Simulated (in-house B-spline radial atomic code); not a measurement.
# Hs⁴⁴⁺: binding energies from hole states

How much more does a second hole in Hs⁴⁴⁺ cost because of the first?

Method: Dirac-Hartree-Fock, average of configuration, Fermi nucleus, basis-set limit. Code: in-house B-spline radial atomic code version 1.

### Step 1. The system

```
element       : hassium (Z = 108)
charge        : +44
electrons     : 64
configuration : [Kr] 4d10 4f14 5s2 5p2
Hamiltonian   : Dirac-Coulomb
nucleus       : Fermi, rms radius 5.967 fm
```

Outer shells as boxes (Hund's rule):

[Kr] 4d10 4f14 5s2 5p2
```
[Kr] core
4d [↑↓][↑↓][↑↓][↑↓][↑↓]
4f [↑↓][↑↓][↑↓][↑↓][↑↓][↑↓][↑↓]
5s [↑↓]
5p [↑ ][↑ ][  ]
```

The boxes only draw the lowest term's filling; these runs average over all states of the configuration.

The configuration is taken from the isoelectronic series, and need not be the lowest at this charge.

Input settings:

```ini
Z = 108
electrons = 64.0
configuration = [Kr] 4d10 4f14 5s2 5p2
hamiltonian = dirac
method = hf
spin_polarised = False
nucleus = fermi
rms_radius = 5.966643181944908
mass_number = 269
atomic_mass = 269.133649
speed_of_light = 137.035999084
```

From the earlier run of the reference: total energy -41792.098861 hartree. Levels, eight at most:

```
orbital  occupation  energy (eV)  <r> (bohr)
  4p3/2           4     -3368.03      0.2766
  4d3/2           4     -3008.42      0.2674
  4d5/2           6     -2901.52      0.2778
  4f5/2           6     -2436.45      0.2555
  4f7/2           8     -2405.20      0.2603
  5s1/2           2     -2075.43      0.4542
  5p1/2    0.666667     -1972.54      0.4578
  5p3/2     1.33333     -1758.40      0.5135
```

Single holes known from earlier runs (ΔSCF): 1s 176057.3 eV, 2s 36657.1 eV, 2p1/2 35610.9 eV, 3p1/2 10501.6 eV, 4d5/2 2897.44 eV, 4f5/2 2431.23 eV, 4f7/2 2400.28 eV, 5s 2074.75 eV, 5p 1829.27 eV.

### Step 2. The 2p1/2 and 4d5/2 holes

In configurations, a minus sign after the shell means j = l − 1/2 and a plus sign j = l + 1/2; the count of electrons follows.

The settings differ from step 1 so:

```diff
@@ -1,4 +1,4 @@
 Z = 108
-electrons = 64.0
-configuration = [Kr] 4d10 4f14 5s2 5p2
+electrons = 62.0
+configuration = 1s2 2s2 2p-1 2p+4 3s2 3p6 3d10 4s2 4p6 4d-4 4d+5 4f14 5s2 5p2
 hamiltonian = dirac
```

Main fields of the result record, rounded:

```text
{
  "status": "converged",
  "iterations": 9,
  "energy [hartree]": {"total": -40373.0844918, "kinetic": 55121.7729418, "nuclear": -105158.01137, "coulomb": 10180.7441111, "exact_exchange": -517.590174323},
  "breit [hartree]": {"gaunt": 67.95981, "retardation": -7.021697, "frequency_dependence": -2.224055},
  "qed [hartree]": {"self_energy": 70.60297, "uehling": -23.37876, "wichmann_kroll": 1.438007},
  "recoil [hartree]": 0.04709348,
  "total_with_corrections [hartree]": -40265.6611275,
  "orbitals [hartree, bohr; first row names the columns]": [
    ["name", "occ", "eps", "<r>"],
    ["1s1/2", 2.0, -6510.8662, 0.010508],
    ["2s1/2", 2.0, -1370.5729, 0.04299],
    ["2p1/2", 1.0, -1337.8359, 0.033862],
    ["2p3/2", 4.0, -1007.31, 0.046259],
    ["3s1/2", 2.0, -416.55451, 0.11276],
    ["3p1/2", 2.0, -399.03646, 0.10452],
    ["3p3/2", 4.0, -319.11115, 0.12655],
    ["3d3/2", 4.0, -292.50596, 0.10799],
    ["3d5/2", 6.0, -278.08652, 0.1142],
    ["4s1/2", 2.0, -162.59119, 0.23945],
    ["4p1/2", 2.0, -154.14408, 0.2352],
    ["4p3/2", 4.0, -130.47978, 0.27259],
    ["4d3/2", 4.0, -117.47222, 0.26262],
    ["4d5/2", 5.0, -113.37609, 0.27261],
    ["4f5/2", 6.0, -96.189131, 0.24981],
    ["4f7/2", 8.0, -94.852125, 0.25449],
    ["5s1/2", 2.0, -81.071152, 0.44561],
    ["5p1/2", 0.66667, -77.289099, 0.44816],
    ["5p3/2", 1.3333, -69.0209, 0.5019]
  ],
  "sum_r [bohr^k]": {"-1": 974.2869, "1": 12.23091, "2": 3.618984},
  "energy_minus_base [hartree]": 1419.01437,
  "energy_minus_base_with_corrections [hartree]": 1411.14728
}
```

Run time: 0.74 s. Hardware: 1 thread, shared host.

energy_minus_base is the energy less that of the reference run.

Radial density 4πr²n(r) and radial functions P(r) = rR(r):

```
r (bohr)      4πr²n   2p3/2    4d5/2    5p3/2
 0.00107      61.81  0.0424   0.0001   0.0082
 0.00158      90.31  0.0845   0.0003   0.0163
 0.00233      124.4  0.1659   0.0008   0.0320
 0.00344      158.3  0.3202   0.0025   0.0614
 0.00508      179.9  0.6013   0.0072   0.1145
 0.00751      176.6  1.0857   0.0204   0.2040
  0.0111      152.6  1.8453   0.0559   0.3377
  0.0164      143.1  2.8701   0.1436   0.4966
  0.0242      175.0  3.9196   0.3368   0.5944
  0.0357      195.7  4.4374   0.6911   0.4542
  0.0527      170.3  3.8237   1.1545  -0.0733
  0.0778      200.9  2.2185   1.3502  -0.7134
   0.115      197.6  0.7258   0.6083  -0.5601
   0.170      144.3  0.1044  -1.0873   0.6594
   0.250      151.1  0.0047  -2.1676   0.9551
   0.370      61.47  0.0000  -1.4897  -0.8609
   0.546      13.70  0.0000  -0.3847  -1.7126
   0.806     0.8273  0.0000  -0.0273  -0.5998
    1.19   0.002657  0.0000  -0.0003  -0.0398
    1.76  1.051e-07  0.0000   0.0000  -0.0003
```

On the record's full grid the radial density has clear maxima near r = 0.0062, 0.036, 0.095, 0.21 bohr.

### Step 3. The 2s and 3p1/2 holes

The settings differ from step 2 so:

```diff
@@ -2,3 +2,3 @@
 electrons = 62.0
-configuration = 1s2 2s2 2p-1 2p+4 3s2 3p6 3d10 4s2 4p6 4d-4 4d+5 4f14 5s2 5p2
+configuration = 1s2 2s1 2p6 3s2 3p-1 3p+4 3d10 4s2 4p6 4d10 4f14 5s2 5p2
 hamiltonian = dirac
```

Results of the run:

```text
{
  "status": "converged",
  "iterations": 9,
  "energy [hartree]": {"total": -40050.3371943, "kinetic": 54496.996534, "nuclear": -104133.989344, "coulomb": 10092.4618474, "exact_exchange": -505.806231822},
  "breit [hartree]": {"gaunt": 69.56366, "retardation": -7.092786, "frequency_dependence": -2.288438},
  "qed [hartree]": {"self_energy": 66.56459, "uehling": -22.01372, "wichmann_kroll": 1.365695},
  "recoil [hartree]": 0.04205254,
  "total_with_corrections [hartree]": -39944.1961392,
  "orbitals [hartree, bohr; first row names the columns]": [
    ["name", "occ", "eps", "<r>"],
    ["1s1/2", 2.0, -6510.0665, 0.010515],
    ["2s1/2", 1.0, -1375.2818, 0.043103],
    ["2p1/2", 2.0, -1337.2377, 0.03377],
    ["2p3/2", 4.0, -1009.0359, 0.046295],
    ["3s1/2", 2.0, -418.0297, 0.11259],
    ["3p1/2", 1.0, -402.40362, 0.10458],
    ["3p3/2", 4.0, -321.04904, 0.12628],
    ["3d3/2", 4.0, -294.84617, 0.10757],
    ["3d5/2", 6.0, -280.71913, 0.11368],
    ["4s1/2", 2.0, -163.30857, 0.23877],
    ["4p1/2", 2.0, -154.90136, 0.23409],
    ["4p3/2", 4.0, -131.19224, 0.27154],
    ["4d3/2", 4.0, -118.18881, 0.26113],
    ["4d5/2", 6.0, -114.02783, 0.2713],
    ["4f5/2", 6.0, -96.890587, 0.24775],
    ["4f7/2", 8.0, -95.675273, 0.25232],
    ["5s1/2", 2.0, -81.250614, 0.44469],
    ["5p1/2", 0.66667, -77.496297, 0.44704],
    ["5p3/2", 1.3333, -69.200189, 0.5007]
  ],
  "sum_r [bohr^k]": {"-1": 964.7643, "1": 12.32832, "2": 3.654575},
  "energy_minus_base [hartree]": 1741.76167,
  "energy_minus_base_with_corrections [hartree]": 1732.61227
}
```

Wall time 0.69 s (1 thread, shared host).

### Step 4. The 4f7/2 and 5p holes

The settings differ from step 3 so:

```diff
@@ -2,3 +2,3 @@
 electrons = 62.0
-configuration = 1s2 2s1 2p6 3s2 3p-1 3p+4 3d10 4s2 4p6 4d10 4f14 5s2 5p2
+configuration = 1s2 2s2 2p6 3s2 3p6 3d10 4s2 4p6 4d10 4f-6 4f+7 5s2 5p1
 hamiltonian = dirac
```

Results of the run:

```text
{
  "status": "converged",
  "iterations": 9,
  "energy [hartree]": {"total": -41634.5828598, "kinetic": 57493.7414904, "nuclear": -109122.577119, "coulomb": 10547.6086526, "exact_exchange": -553.355883515},
  "breit [hartree]": {"gaunt": 75.74586, "retardation": -7.694445, "frequency_dependence": -2.14799},
  "qed [hartree]": {"self_energy": 71.48546, "uehling": -23.73455, "wichmann_kroll": 1.465863},
  "recoil [hartree]": 0.0436874,
  "total_with_corrections [hartree]": -41519.4189783,
  "orbitals [hartree, bohr; first row names the columns]": [
    ["name", "occ", "eps", "<r>"],
    ["1s1/2", 2.0, -6479.7648, 0.010518],
    ["2s1/2", 2.0, -1354.9989, 0.043163],
    ["2p1/2", 2.0, -1316.8328, 0.033912],
    ["2p3/2", 4.0, -991.77837, 0.046542],
    ["3s1/2", 2.0, -410.51012, 0.11354],
    ["3p1/2", 2.0, -392.71525, 0.10547],
    ["3p3/2", 4.0, -313.7269, 0.12768],
    ["3d3/2", 4.0, -286.74675, 0.10918],
    ["3d5/2", 6.0, -272.60134, 0.11532],
    ["4s1/2", 2.0, -160.47185, 0.24144],
    ["4p1/2", 2.0, -151.92781, 0.23742],
    ["4p3/2", 4.0, -128.72921, 0.27522],
    ["4d3/2", 4.0, -115.64319, 0.26563],
    ["4d5/2", 6.0, -111.5432, 0.27598],
    ["4f5/2", 6.0, -94.74789, 0.253],
    ["4f7/2", 7.0, -93.529851, 0.25775],
    ["5s1/2", 2.0, -80.140182, 0.44907],
    ["5p1/2", 0.33333, -76.462367, 0.45215],
    ["5p3/2", 0.66667, -68.337271, 0.50643]
  ],
  "sum_r [bohr^k]": {"-1": 1011.002, "1": 11.92444, "2": 3.440839},
  "energy_minus_base [hartree]": 157.516002,
  "energy_minus_base_with_corrections [hartree]": 157.389429
}
```

Run time: 0.67 s. Hardware: 1 thread, shared host.

### Step 5. The 4f5/2 and 5s holes

The settings differ from step 4 so:

```diff
@@ -2,3 +2,3 @@
 electrons = 62.0
-configuration = 1s2 2s2 2p6 3s2 3p6 3d10 4s2 4p6 4d10 4f-6 4f+7 5s2 5p1
+configuration = 1s2 2s2 2p6 3s2 3p6 3d10 4s2 4p6 4d10 4f-5 4f+8 5s1 5p2
 hamiltonian = dirac
```

Results of the run:

```text
{
  "status": "converged",
  "iterations": 8,
  "energy [hartree]": {"total": -41624.2905322, "kinetic": 57461.6989542, "nuclear": -109069.997823, "coulomb": 10535.5036489, "exact_exchange": -551.49531244},
  "breit [hartree]": {"gaunt": 75.72389, "retardation": -7.697287, "frequency_dependence": -2.156508},
  "qed [hartree]": {"self_energy": 71.3943, "uehling": -23.69668, "wichmann_kroll": 1.463826},
  "recoil [hartree]": 0.0436343,
  "total_with_corrections [hartree]": -41509.2153598,
  "orbitals [hartree, bohr; first row names the columns]": [
    ["name", "occ", "eps", "<r>"],
    ["1s1/2", 2.0, -6479.9687, 0.010518],
    ["2s1/2", 2.0, -1355.1757, 0.043164],
    ["2p1/2", 2.0, -1317.0442, 0.033912],
    ["2p3/2", 4.0, -991.98957, 0.046542],
    ["3s1/2", 2.0, -410.67607, 0.11355],
    ["3p1/2", 2.0, -392.86612, 0.10544],
    ["3p3/2", 4.0, -313.96225, 0.12768],
    ["3d3/2", 4.0, -286.82731, 0.10912],
    ["3d5/2", 6.0, -272.883, 0.11534],
    ["4s1/2", 2.0, -160.57759, 0.24164],
    ["4p1/2", 2.0, -151.99525, 0.23736],
    ["4p3/2", 4.0, -128.91302, 0.275],
    ["4d3/2", 4.0, -115.62382, 0.26566],
    ["4d5/2", 6.0, -111.78825, 0.27574],
    ["4f5/2", 5.0, -94.837189, 0.25292],
    ["4f7/2", 8.0, -93.723335, 0.25755],
    ["5s1/2", 1.0, -80.43043, 0.44869],
    ["5p1/2", 0.66667, -76.396608, 0.45215],
    ["5p3/2", 1.3333, -68.287199, 0.50667]
  ],
  "sum_r [bohr^k]": {"-1": 1010.514, "1": 11.96434, "2": 3.483343},
  "energy_minus_base [hartree]": 167.808329,
  "energy_minus_base_with_corrections [hartree]": 167.593048
}
```

Wall time 0.64 s (1 thread, shared host).

### Step 6. The 1s and 1s holes

The settings differ from step 5 so:

```diff
@@ -2,3 +2,3 @@
 electrons = 62.0
-configuration = 1s2 2s2 2p6 3s2 3p6 3d10 4s2 4p6 4d10 4f-5 4f+8 5s1 5p2
+configuration = 2s2 2p6 3s2 3p6 3d10 4s2 4p6 4d10 4f14 5s2 5p2
 hamiltonian = dirac
```

Results of the run:

```text
{
  "status": "converged",
  "iterations": 9,
  "energy [hartree]": {"total": -28766.3401685, "kinetic": 37063.7828884, "nuclear": -75081.3557544, "coulomb": 9707.09108367, "exact_exchange": -455.858386207},
  "breit [hartree]": {"gaunt": 26.55077, "retardation": -2.768854, "frequency_dependence": -0.1618149},
  "qed [hartree]": {"self_energy": 20.79014, "uehling": -6.061917, "wichmann_kroll": 0.3728863},
  "recoil [hartree]": 0.03842428,
  "total_with_corrections [hartree]": -28727.580535,
  "orbitals [hartree, bohr; first row names the columns]": [
    ["name", "occ", "eps", "<r>"],
    ["2s1/2", 2.0, -1399.2808, 0.042468],
    ["2p1/2", 2.0, -1378.4529, 0.032969],
    ["2p3/2", 4.0, -1029.7127, 0.045649],
    ["3s1/2", 2.0, -424.21139, 0.11144],
    ["3p1/2", 2.0, -409.91729, 0.10268],
    ["3p3/2", 4.0, -325.0187, 0.12498],
    ["3d3/2", 4.0, -297.77339, 0.10655],
    ["3d5/2", 6.0, -282.45135, 0.11284],
    ["4s1/2", 2.0, -164.79001, 0.23688],
    ["4p1/2", 2.0, -157.07179, 0.23145],
    ["4p3/2", 4.0, -132.20848, 0.26957],
    ["4d3/2", 4.0, -118.73373, 0.25974],
    ["4d5/2", 6.0, -114.39682, 0.27023],
    ["4f5/2", 6.0, -96.757177, 0.24769],
    ["4f7/2", 8.0, -95.476561, 0.25253],
    ["5s1/2", 2.0, -81.759753, 0.44197],
    ["5p1/2", 0.66667, -78.219213, 0.44284],
    ["5p3/2", 1.3333, -69.570673, 0.49797]
  ],
  "sum_r [bohr^k]": {"-1": 695.3554, "1": 12.38962, "2": 3.635525},
  "energy_minus_base [hartree]": 13025.7587,
  "energy_minus_base_with_corrections [hartree]": 12949.2279
}
```

Wall time 0.64 s (1 thread, shared host).

### Step 7. Binding energies

| two holes | ΔSCF (eV) | less the two single holes (eV) |
| --- | --- | --- |
| 2p1/2 and 4d5/2 | 38613.3 | 104.97 |
| 2s and 3p1/2 | 47395.7 | 237.15 |
| 4f7/2 and 5p | 4286.23 | 56.69 |
| 4f5/2 and 5s | 4566.30 | 60.32 |
| 1s and 1s | 354449.0 | 2334.43 |

Two holes cost more than the sum of each, because the second electron leaves a more charged ion. The excess runs from 56.7 eV (4f7/2 and 5p) to 2334.4 eV (1s and 1s); it tends to be largest where both holes are compact. Two partly filled shells share a symmetry and can mix in the average, which may lower the energy, in these hole states: 2p1/2 and 4d5/2; 2s and 3p1/2; 2p1/2; 3p1/2. Values are for the free ion, measured from the vacuum level.
